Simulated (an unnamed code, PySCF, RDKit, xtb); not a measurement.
# C2H10AsIn: which of the isomers drawn lies lowest?, part 2 of 2

Which of a sample of isomers of C2H10AsIn is the most stable in the gas at 298.15 K, and what are its properties? The sample is small against all isomers, and the most stable one of this formula need not be in it. One structure proposed beforehand is put among the starts (marked given), to see whether the search confirms or beats it.

xtb, the unnamed code and PySCF; isolated molecules. The steps go on from the part before.

## (9) Thermal terms of the finalists

As xtb prints them, at 298.15 K, with its own treatment of low modes:

```tsv
label	SMILES	spin	lowest mode (cm⁻¹)	zero-point (kcal/mol)	G − E (kcal/mol)
c475a	[CH3][AsH]([CH3])[InH3] ‡	singlet	57i	59.7	37.5
c478a	[CH3][AsH2][InH2][CH3] ‡	singlet	23	59.4	35.6
c303a	[CH3][InH]([CH3])[AsH3] ‡	singlet	20	58.8	33.8
c897b	[CH3][CH2][AsH2][InH3] ‡	singlet	50	59.6	37.1
```

‡ marks the bonded skeleton alone, with all bonds drawn single: no Lewis structure was assigned that passes a check against the bond lengths.

c475a keeps an imaginary mode, so the thermal terms were not taken at a true minimum.

## (10) The final energy

Each finalist gets a single point at CCSD(T)/def2-SVP + MP2/def2-TZVPP - MP2/def2-SVP.

c475a, CCSD(T)/def2-SVP:

input.yaml reads:

```yaml
crystal:
  periodic: [false, false, false]
  atoms:
    - {symbol: C, position_ang: [0.045219, -2.653238, 1.509026]}
    - {symbol: C, position_ang: [2.719165, -1.628240, 0.543438]}
    - {symbol: As, position_ang: [0.851728, -1.095468, 0.666850]}
    - {symbol: In, position_ang: [0.367546, 1.380839, 1.955152]}
    - {symbol: H, position_ang: [0.337182, -3.582816, 1.001666]}
    - {symbol: H, position_ang: [0.369097, -2.684616, 2.558685]}
    - {symbol: H, position_ang: [-1.047891, -2.545519, 1.487974]}
    - {symbol: H, position_ang: [0.424226, -1.331824, -0.768130]}
    - {symbol: H, position_ang: [3.261061, -0.893551, -0.067719]}
    - {symbol: H, position_ang: [3.148280, -1.619763, 1.555098]}
    - {symbol: H, position_ang: [2.825017, -2.628986, 0.102902]}
    - {symbol: H, position_ang: [2.050100, 1.716777, 2.263546]}
    - {symbol: H, position_ang: [-0.441204, 2.223735, 0.668983]}
    - {symbol: H, position_ang: [-0.581075, 0.689789, 3.244274]}
basis:
  gaussian: {orbitals: def2-SVP}
correlation: {method: ccsd_t, frozen_orbitals: {In: 4, As: 9, C: 1, H: 0}}
```

Run with:

```
$ dft run input.yaml --threads 2 --pin off --max-ram 6090MiB --events-out events.jsonl --progress --plain --runs-dir runs
```

Standard output (excerpt; [...] marks lines left out):

```text
Warning: RAYON_NUM_THREADS=2 ignored (pool sized by the plan → 2); use --threads N
Functional definition: HF
  name "HF"
[...]
1465 factors; integrals over basis functions are off by at most 1.2e-3 eV
[...]
mean field -68153.28787818 eV, -2504.5871335654 hartree, gradient 5.5e-6 eV, S^2 0.000000; 0 other end points of the search recorded, 0 dependent functions left out
15 core orbitals not correlated: weight in the atoms' cores, before any rotation towards them, 1.000 or more for the frozen orbitals, at most 0.000 for the correlated occupied ones
reference -68153.28787818 eV, -2504.5871335654 hartree; 23, 23 occupied and 98, 98 virtual orbitals, 1465 factors
second order -17.55555632 eV of doubles, -0.00000000 eV of singles
cycle   1  -18.51169003 eV  change   -9.6e-1 eV  update   1.0e-1
[...]
cycle   8  -19.20836319 eV  change    9.3e-6 eV  update   2.7e-5
perturbative correction -0.54752489 eV, -0.0201211686 hartree
Total energy: -68173.04376626 eV, -2505.3131490614 hartree
```

Wall time 53 s (2 threads of Arm Neoverse V1, shared host); peak memory 1.1 GiB.

## (11) c475a at MP2/def2-TZVPP

Edit input.yaml of step 10 so:

```diff
@@ -18,3 +18,3 @@
 basis:
-  gaussian: {orbitals: def2-SVP}
-correlation: {method: ccsd_t, frozen_orbitals: {In: 4, As: 9, C: 1, H: 0}}
+  gaussian: {orbitals: def2-TZVPP}
+correlation: {method: mp2, frozen_orbitals: {In: 4, As: 9, C: 1, H: 0}}
```

Run with:

```
$ dft run input.yaml --threads 2 --pin off --max-ram 6090MiB --events-out events.jsonl --progress --plain --runs-dir runs
```

Standard output:

```text
Warning: RAYON_NUM_THREADS=2 ignored (pool sized by the plan → 2); use --threads N
[... 2 set-up lines as earlier in the session ...]
  exchange = exact_x
  correlation = 0
1927 factors; integrals over basis functions are off by at most 1.2e-3 eV
mean field evaluation 1: about -68160.6162 eV, gradient 3.0e1 eV
mean field evaluation 2: about -68160.7458 eV, gradient 3.1e1 eV
mean field evaluation 4: about -68163.5390 eV, gradient 3.8e0 eV
mean field evaluation 8: about -68163.5863 eV, gradient 1.9e-1 eV
mean field -68163.58648153 eV, -2504.9656002580 hartree, gradient 4.0e-6 eV, S^2 0.000000; 0 other end points of the search recorded, 0 dependent functions left out
15 core orbitals not correlated: weight in the atoms' cores, before any rotation towards them, 1.000 or more for the frozen orbitals, at most 0.000 for the correlated occupied ones
reference -68163.58648153 eV, -2504.9656002580 hartree; 23, 23 occupied and 262, 262 virtual orbitals, 1927 factors
second order -25.99601637 eV of doubles, -0.00000000 eV of singles
Total energy: -68189.58249790 eV, -2505.9209362388 hartree
```

It took 16 s on 2 threads of Arm Neoverse V1, shared host; peak memory 0.95 GiB.

## (12) c303a at CCSD(T)/def2-SVP

input.yaml reads:

```yaml
crystal:
  periodic: [false, false, false]
  atoms:
    - symbol: C
      position_ang: [-1.371126, 1.698768, -0.416417]
    - symbol: C
      position_ang: [1.847081, 0.503780, 1.130215]
    - symbol: As
      position_ang: [-0.254834, -1.928235, -0.956986]
    - symbol: In
      position_ang: [-0.319361, 0.353883, 0.939111]
    - symbol: H
      position_ang: [-2.339575, 1.281984, -0.730749]
    - symbol: H
      position_ang: [-1.568618, 2.653437, 0.096746]
    - symbol: H
      position_ang: [-0.768464, 1.916857, -1.310908]
    - symbol: H
      position_ang: [-1.226771, -0.544761, 2.132755]
    - symbol: H
      position_ang: [2.288260, -0.436316, 1.493504]
    - symbol: H
      position_ang: [2.095775, 1.292979, 1.857565]
    - symbol: H
      position_ang: [2.315554, 0.771443, 0.171169]
    - symbol: H
      position_ang: [0.382749, -3.248362, -0.574637]
    - symbol: H
      position_ang: [0.439151, -1.812673, -2.299445]
    - symbol: H
      position_ang: [-1.532721, -2.531983, -1.503023]
basis:
  gaussian:
    orbitals: def2-SVP
correlation:
  method: ccsd_t
  frozen_orbitals: {In: 4, As: 9, C: 1, H: 0}
```

Run with:

```
$ dft run input.yaml --threads 2 --pin off --max-ram 6090MiB --events-out events.jsonl --progress --plain --runs-dir runs
```

Standard output (excerpt; [...] marks lines left out):

```text
Warning: RAYON_NUM_THREADS=2 ignored (pool sized by the plan → 2); use --threads N
[... 2 set-up lines as earlier in the session ...]
[...]
1467 factors; integrals over basis functions are off by at most 1.2e-3 eV
[...]
mean field -68153.11558547 eV, -2504.5808019252 hartree, gradient 3.8e-6 eV, S^2 0.000000; 0 other end points of the search recorded, 0 dependent functions left out
15 core orbitals not correlated: weight in the atoms' cores, before any rotation towards them, 1.000 or more for the frozen orbitals, at most 0.000 for the correlated occupied ones
reference -68153.11558547 eV, -2504.5808019252 hartree; 23, 23 occupied and 98, 98 virtual orbitals, 1467 factors
second order -17.69758351 eV of doubles, -0.00000000 eV of singles
cycle   1  -18.67889235 eV  change   -9.8e-1 eV  update   9.9e-2
[...]
cycle   8  -19.36348851 eV  change   -1.3e-5 eV  update   3.8e-5
perturbative correction -0.54608002 eV, -0.0200680707 hartree
Total energy: -68173.02515400 eV, -2505.3124650735 hartree
```

Wall time 54 s (2 threads of Arm Neoverse V1, shared host); peak memory 1.1 GiB.

## (13) The ranking

Energies in kcal/mol from c303a; G adds the thermal terms to the CCSD(T)/def2-SVP + MP2/def2-TZVPP - MP2/def2-SVP energy. The columns left of the relaxed level are at the tight-binding geometries.

```tsv
label	SMILES	spin	GFN2-xTB	HF/STO-3G	r2SCAN-D4/def2-SVP	PBE0-D4/def2-SVP	HF/def2-SVP	MP2/def2-SVP	CCSD(T)/def2-SVP + MP2/def2-TZVPP - MP2/def2-SVP	G	share at equilibrium	T1
c303a	[CH3][InH]([CH3])[AsH3] ‡	singlet	0.0	0.0	0.0	0.0	0.0	0.0	0.0	0.0	95.3 %	0.009
c478a	[CH3][AsH2][InH2][CH3] ‡	singlet	-6.3	-2.3	-1.5	-1.7	-1.4	0.3	0.1	1.9	3.6 %	0.009
c475a	[CH3][AsH]([CH3])[InH3] ‡	singlet	-13.3	-12.1	-5.7	-4.4	-4.0	-0.7	-1.1	2.6	1.2 %	0.009
c897b	[CH3][CH2][AsH2][InH3] ‡	singlet	-13.6	-1.3	0.1	0.1	0.4	3.1	5.7	9.0	< 0.1 %	0.009
```

‡ marks the bonded skeleton alone, with all bonds drawn single: no Lewis structure was assigned that passes a check against the bond lengths.

Lowest found: c303a, `[CH3][InH]([CH3])[AsH3]` ‡, a singlet. Bond lengths: C1–In4 2.180 Å, C2–In4 2.180 Å, As3–In4 2.968 Å, C1–H5 1.100 Å, C1–H6 1.102 Å, C1–H7 1.100 Å, In4–H8 1.748 Å, C2–H9 1.100 Å, C2–H10 1.102 Å, C2–H11 1.100 Å, As3–H12 1.515 Å, As3–H13 1.516 Å, As3–H14 1.515 Å. Some angles: C1–In4–C2 119.4°, C1–In4–As3 95.0°, C2–In4–As3 95.0°, C1–In4–H8 119.4°, C2–In4–H8 119.4°, As3–In4–H8 93.0°, In4–C1–H5 111.6°, In4–C1–H6 109.4°, In4–C1–H7 111.3°, In4–C2–H9 111.6°.

```xyz
14

C    -1.3711    1.6988   -0.4164
C     1.8471    0.5038    1.1302
As   -0.2548   -1.9282   -0.9570
In   -0.3194    0.3539    0.9391
H    -2.3396    1.2820   -0.7307
H    -1.5686    2.6534    0.0967
H    -0.7685    1.9169   -1.3109
H    -1.2268   -0.5448    2.1328
H     2.2883   -0.4363    1.4935
H     2.0958    1.2930    1.8576
H     2.3156    0.7714    0.1712
H     0.3827   -3.2484   -0.5746
H     0.4392   -1.8127   -2.2994
H    -1.5327   -2.5320   -1.5030
```

‡ marks the bonded skeleton alone, with all bonds drawn single: no Lewis structure was assigned that passes a check against the bond lengths.

## (14) Density, orbitals and dipole (PBE0/def2-SVPD)

input.yaml reads:

```yaml
crystal:
  periodic: [false, false, false]
  atoms:
    - {symbol: C, position_ang: [-1.371126, 1.698768, -0.416417]}
    - {symbol: C, position_ang: [1.847081, 0.503780, 1.130215]}
    - {symbol: As, position_ang: [-0.254834, -1.928235, -0.956986]}
    - {symbol: In, position_ang: [-0.319361, 0.353883, 0.939111]}
    - {symbol: H, position_ang: [-2.339575, 1.281984, -0.730749]}
    - {symbol: H, position_ang: [-1.568618, 2.653437, 0.096746]}
    - {symbol: H, position_ang: [-0.768464, 1.916857, -1.310908]}
    - {symbol: H, position_ang: [-1.226771, -0.544761, 2.132755]}
    - {symbol: H, position_ang: [2.288260, -0.436316, 1.493504]}
    - {symbol: H, position_ang: [2.095775, 1.292979, 1.857565]}
    - {symbol: H, position_ang: [2.315554, 0.771443, 0.171169]}
    - {symbol: H, position_ang: [0.382749, -3.248362, -0.574637]}
    - {symbol: H, position_ang: [0.439151, -1.812673, -2.299445]}
    - {symbol: H, position_ang: [-1.532721, -2.531983, -1.503023]}
basis:
  gaussian:
    orbitals: def2-SVPD
hamiltonian:
  xc: pbe0
output:
  forces: true
  orbitals: {seedname: orbitals}
```

Run with:

```
$ dft run input.yaml --threads 2 --pin off --max-ram 6090MiB --events-out events.jsonl --progress --plain --runs-dir runs
```

Standard output (excerpt; [...] marks lines left out):

```text
Warning: RAYON_NUM_THREADS=2 ignored (pool sized by the plan → 2); use --threads N
[... 2 set-up lines as earlier in the session ...]
[...]
1982 factors; integrals over basis functions are off by at most 1.2e-3 eV
[...]
mean field -68232.16461469 eV, -2507.4858001677 hartree, gradient 3.1e-5 eV, S^2 0.000000; 0 other end points of the search recorded, 0 dependent functions left out
[...]
reference -68232.16466566 eV, -2507.4858020406 hartree; 38, 38 occupied and 152, 152 virtual orbitals, 1982 factors
Total energy: -68232.16466566 eV, -2507.4858020406 hartree
Atom 0 at    -1.371126     1.698768    -0.416417 Å, force    -0.005857     0.023682     0.028430 eV/Å
Atom 1 at     1.847081     0.503780     1.130215 Å, force    -0.004586     0.023256     0.028869 eV/Å
Atom 2 at    -0.254834    -1.928235    -0.956986 Å, force    -0.002877    -0.009615    -0.003329 eV/Å
Atom 3 at    -0.319361     0.353883     0.939111 Å, force    -0.004810    -0.019873    -0.005233 eV/Å
Atom 4 at    -2.339575     1.281984    -0.730749 Å, force     0.025779     0.019809    -0.002288 eV/Å
Atom 5 at    -1.568618     2.653437     0.096746 Å, force    -0.000426    -0.022380    -0.031413 eV/Å
Atom 6 at    -0.768464     1.916857    -1.310908 Å, force    -0.027867    -0.003028     0.014826 eV/Å
Atom 7 at    -1.226771    -0.544761     2.132755 Å, force     0.007638     0.013947    -0.005068 eV/Å
Atom 8 at     2.288260    -0.436316     1.493504 Å, force     0.000485     0.029130    -0.014304 eV/Å
Atom 9 at     2.095775     1.292979     1.857565 Å, force     0.010139    -0.026314    -0.026160 eV/Å
Atom 10 at     2.315554     0.771443     0.171169 Å, force     0.000829    -0.013660     0.028571 eV/Å
Atom 11 at     0.382749    -3.248362    -0.574637 Å, force    -0.002327    -0.002103    -0.007575 eV/Å
Atom 12 at     0.439151    -1.812673    -2.299445 Å, force    -0.002573    -0.008458    -0.001771 eV/Å
Atom 13 at    -1.532721    -2.531983    -1.503023 Å, force     0.006451    -0.004393    -0.003557 eV/Å
Dipole moment:     0.058533    -0.390606    -0.423266 e Å
```

Wall time 11 s (2 threads of Arm Neoverse V1, shared host); peak memory 0.65 GiB.

## (15) Electronic excitations (TD-CAM-B3LYP/def2-SVPD)

An in-house driver calls PySCF's response routines at TD-CAM-B3LYP/def2-SVPD; it has no typed input.

Standard output:

```text
coarse grid: 50504 points
cycle   1  E = -2506.6493211828  dE = -2.144e+01  |g| = 2.182e+00  |ddm| = 1.467e+01
cycle   2  E = -2486.9598412847  dE =  1.969e+01  |g| = 8.951e+00  |ddm| = 2.611e+01
cycle   3  E = -2507.8811221485  dE = -2.092e+01  |g| = 2.663e-01  |ddm| = 2.482e+01
cycle   4  E = -2507.9022085105  dE = -2.109e-02  |g| = 1.005e-01  |ddm| = 6.862e-01
cycle   5  E = -2507.9049448356  dE = -2.736e-03  |g| = 2.849e-02  |ddm| = 2.203e-01
cycle   6  E = -2507.9051987083  dE = -2.539e-04  |g| = 1.285e-02  |ddm| = 7.134e-02
cycle   7  E = -2507.9052424720  dE = -4.376e-05  |g| = 2.457e-03  |ddm| = 1.951e-02
cycle   8  E = -2507.9052448653  dE = -2.393e-06  |g| = 5.634e-04  |ddm| = 6.235e-03
final grid: 103256 points
cycle   9  E = -2507.9052238875  dE = -1.509e-07  |g| = 4.476e-04  |ddm| = 3.013e-03
cycle  10  E = -2507.9052239026  dE = -1.504e-08  |g| = 4.276e-04  |ddm| = 1.494e-03
cycle  11  E = -2507.9052239415  dE = -3.893e-08  |g| = 3.146e-05  |ddm| = 5.896e-04
cycle  12  E = -2507.9052239419  dE = -4.393e-10  |g| = 1.134e-05  |ddm| = 9.057e-05
converged SCF energy = -2507.9052239419

Static polarisability (au): isotropic 102.447, principal 93.272 104.728 109.341

Singlet excitations
state   eV       nm        f      main configurations
  1   5.6483    219.5   0.00344   H->L 0.51, H->L+1 0.38
  2   5.8648    211.4   0.00672   H-1->L 0.55, H-1->L+1 0.35
  3   6.1759    200.8   0.09744   H->L+1 0.56, H->L 0.35
  4   6.3991    193.8   0.06827   H->L+2 0.67, H-1->L+1 0.18
  5   6.6412    186.7   0.00576   H-1->L+1 0.41, H->L+2 0.28, H-1->L 0.24
  6   6.7330    184.1   0.00071   H->L+3 0.86
  7   6.7653    183.3   0.01611   H-1->L+2 0.87
  8   6.8986    179.7   0.04777   H-1->L+3 0.62, H-2->L 0.28

Triplet excitations (Tamm-Dancoff, eV): 5.4081 5.5171 5.7363
```

The roots found:

```tsv
excited state	energy (eV)	strength
1	5.648	0.0034
2	5.865	0.0067
3	6.176	0.0974
4	6.399	0.0683
5	6.641	0.0058
6	6.733	0.0007
7	6.765	0.0161
8	6.899	0.0478
```

## (16) The cation at the same geometry (PBE0/def2-SVPD)

Edit input.yaml of step 14 so:

```diff
@@ -18,8 +18,5 @@
 basis:
-  gaussian:
-    orbitals: def2-SVPD
-hamiltonian:
-  xc: pbe0
-output:
-  forces: true
-  orbitals: {seedname: orbitals}
+  gaussian: {orbitals: def2-SVPD}
+total_charge: 1
+magnetization: {spin_polarized: true, initial_magnetization: 1}
+hamiltonian: {xc: {name: PBE0}}
```

Run with:

```
$ dft run input.yaml --threads 2 --pin off --max-ram 6090MiB --events-out events.jsonl --progress --plain --runs-dir runs
```

Standard output:

```text
Warning: RAYON_NUM_THREADS=2 ignored (pool sized by the plan → 2); use --threads N
[... 2 set-up lines as earlier in the session ...]
  parameter a = 0.25
  parameter kappa = 0.804
  parameter beta = 0.06672455060314922
  exchange = (1 - a)*pbe_x(kappa = kappa, mu = beta*pi^2/3) + a*exact_x
  correlation = pbe_c(beta = beta)
1823 factors; their error is unknown
mean field evaluation 1: about -68205.4319 eV, gradient 5.7e1 eV
mean field evaluation 2: about -68179.5248 eV, gradient 7.8e1 eV
mean field evaluation 4: about -68221.6777 eV, gradient 1.4e1 eV
mean field evaluation 8: about -68223.1872 eV, gradient 2.4e-1 eV
mean field evaluation 16: about -68223.4878 eV, gradient 9.9e-4 eV
mean field evaluation 32: about -68223.4878 eV, gradient 6.4e-6 eV
mean field -68223.48779259 eV, -2507.1669328368 hartree, gradient 6.4e-6 eV, S^2 0.770239; 5 other end points of the search recorded, 0 dependent functions left out
reference -68223.48783839 eV, -2507.1669345200 hartree; 38, 37 occupied and 152, 153 virtual orbitals, 1823 factors
Total energy: -68223.48783839 eV, -2507.1669345200 hartree
```

It took 33 s on 2 threads of Arm Neoverse V1, shared host; peak memory 0.91 GiB.

Difference from the parent: 8.68 eV.

## (17) The anion at the same geometry (PBE0/def2-SVPD)

Edit input.yaml of step 16 so:

```diff
@@ -18,5 +18,11 @@
 basis:
-  gaussian: {orbitals: def2-SVPD}
-total_charge: 1
-magnetization: {spin_polarized: true, initial_magnetization: 1}
-hamiltonian: {xc: {name: PBE0}}
+  gaussian:
+    orbitals: def2-SVPD
+hamiltonian:
+  xc: {name: PBE0}
+scf:
+  lower_state_search: "off"
+total_charge: -1
+magnetization:
+  spin_polarized: true
+  initial_magnetization: 1
```

Run with:

```
$ dft run input.yaml --threads 2 --pin off --max-ram 6090MiB --events-out events.jsonl --progress --plain --runs-dir runs
```

Standard output (excerpt; [...] marks lines left out):

```text
Warning: RAYON_NUM_THREADS=2 ignored (pool sized by the plan → 2); use --threads N
[... 2 set-up lines as earlier in the session ...]
[...]
1823 factors; their error is unknown
[...]
mean field -68231.34342806 eV, -2507.4556221154 hartree, gradient 5.1e-6 eV, S^2 0.750430; 0 other end points of the search recorded, 0 dependent functions left out
reference -68231.34348157 eV, -2507.4556240819 hartree; 39, 38 occupied and 151, 152 virtual orbitals, 1823 factors
Total energy: -68231.34348157 eV, -2507.4556240819 hartree
Checks for a lower state left out: stability, starts, cluster_reference, orbital_swaps, neighbouring_geometries, increment
```

Run time: 15 s. Hardware: 2 threads of Arm Neoverse V1, shared host; peak memory 0.77 GiB.

Parent less the species with the added electron: -0.82 eV. In this basis the extra electron isn't bound at this geometry, so the number hangs on the basis; a diffuse state bound by the dipole can't be described by it.

## (18) The triplet at the same geometry (PBE0/def2-SVPD)

Edit input.yaml of step 17 so:

```diff
@@ -20,9 +20,6 @@
     orbitals: def2-SVPD
-hamiltonian:
-  xc: {name: PBE0}
-scf:
-  lower_state_search: "off"
-total_charge: -1
 magnetization:
   spin_polarized: true
-  initial_magnetization: 1
+  initial_magnetization: 2
+hamiltonian:
+  xc: pbe0
```

Run with:

```
$ dft run input.yaml --threads 2 --pin off --max-ram 6090MiB --events-out events.jsonl --progress --plain --runs-dir runs
```

Standard output (excerpt; [...] marks lines left out):

```text
Warning: RAYON_NUM_THREADS=2 ignored (pool sized by the plan → 2); use --threads N
[... 7 set-up lines as earlier in the session ...]
1823 factors; their error is unknown
mean field evaluation 1: about -68210.5048 eV, gradient 5.0e1 eV
mean field evaluation 2: about -68149.6025 eV, gradient 9.5e1 eV
mean field evaluation 4: about -68220.3585 eV, gradient 2.5e1 eV
mean field evaluation 8: about -68226.5245 eV, gradient 1.5e0 eV
mean field evaluation 16: about -68226.8881 eV, gradient 1.7e-1 eV
mean field evaluation 32: about -68226.8889 eV, gradient 1.4e-4 eV
mean field evaluation 64: about -68226.7983 eV, gradient 8.1e-1 eV
mean field -68226.88891692 eV, -2507.2919218505 hartree, gradient 8.1e-6 eV, S^2 2.019377; 9 other end points of the search recorded, 0 dependent functions left out
reference -68226.88899752 eV, -2507.2919248126 hartree; 39, 37 occupied and 151, 153 virtual orbitals, 1823 factors
Total energy: -68226.88899752 eV, -2507.2919248126 hartree
```

Wall time 92 s (2 threads of Arm Neoverse V1, shared host); peak memory 1.3 GiB.

It lies 5.28 eV above the singlet.

## (19) What came out

This closing draws on all 2 parts.

| quantity | value |
| --- | --- |
| lowest structure found | [CH3][InH]([CH3])[AsH3] ‡, singlet |
| next finalist | [CH3][AsH2][InH2][CH3] ‡, singlet, 1.9 kcal/mol higher in G |
| share at equilibrium, among the finalists | 95.3 % |
| funnel | 15 starts, 7 minima at GFN2-xTB from these starts (12 with those found later), 9 screening runs, 2 rescued, 4 relaxed, 4 ranked |
| dipole moment (PBE0/def2-SVPD) | 2.78 D |
| HOMO energy (PBE0/def2-SVPD) | -6.89 eV |
| LUMO energy (PBE0/def2-SVPD) | -0.40 eV |
| HOMO–LUMO gap (PBE0/def2-SVPD) | 6.49 eV |
| lowest excitation (TD-CAM-B3LYP/def2-SVPD) | 5.65 eV (f = 0.003) |
| strongest of the states computed, same level | 6.18 eV (f = 0.097) |
| lowest triplet excitation, same level, Tamm-Dancoff | 5.41 eV |
| vertical ionisation energy | 8.68 eV |
| vertical electron affinity | -0.82 eV (unbound: the value depends on the basis) |
| vertical triplet less singlet | +5.28 eV |

In words: The search ends on `[CH3][InH]([CH3])[AsH3]` ‡. The margin, 1.9 kcal/mol, is modest. The thermal terms turn the order: in electronic energy alone `[CH3][AsH]([CH3])[InH3]` ‡ is lowest. They come from GFN2-xTB, so the order rests on a rough term. With modes this soft, harmonic terms can't settle so small a difference. GFN2-xTB favours the singlet [CH3][CH2][AsH2][InH3] ‡; HF/STO-3G, r2SCAN-D4/def2-SVP, PBE0-D4/def2-SVP, HF/def2-SVP and MP2/def2-SVP favour the singlet [CH3][AsH]([CH3])[InH3] ‡. Spin-orbit coupling, which matters for elements this heavy, is left out. The structure proposed beforehand is the winner. Lowest found is not proven lowest: the search is finite, and each finalist counts with one conformer. Only 11 drawn patterns were tried, so whole families of isomers are missing, and the result ranks this sample alone.

‡ marks the bonded skeleton alone, with all bonds drawn single: no Lewis structure was assigned that passes a check against the bond lengths.
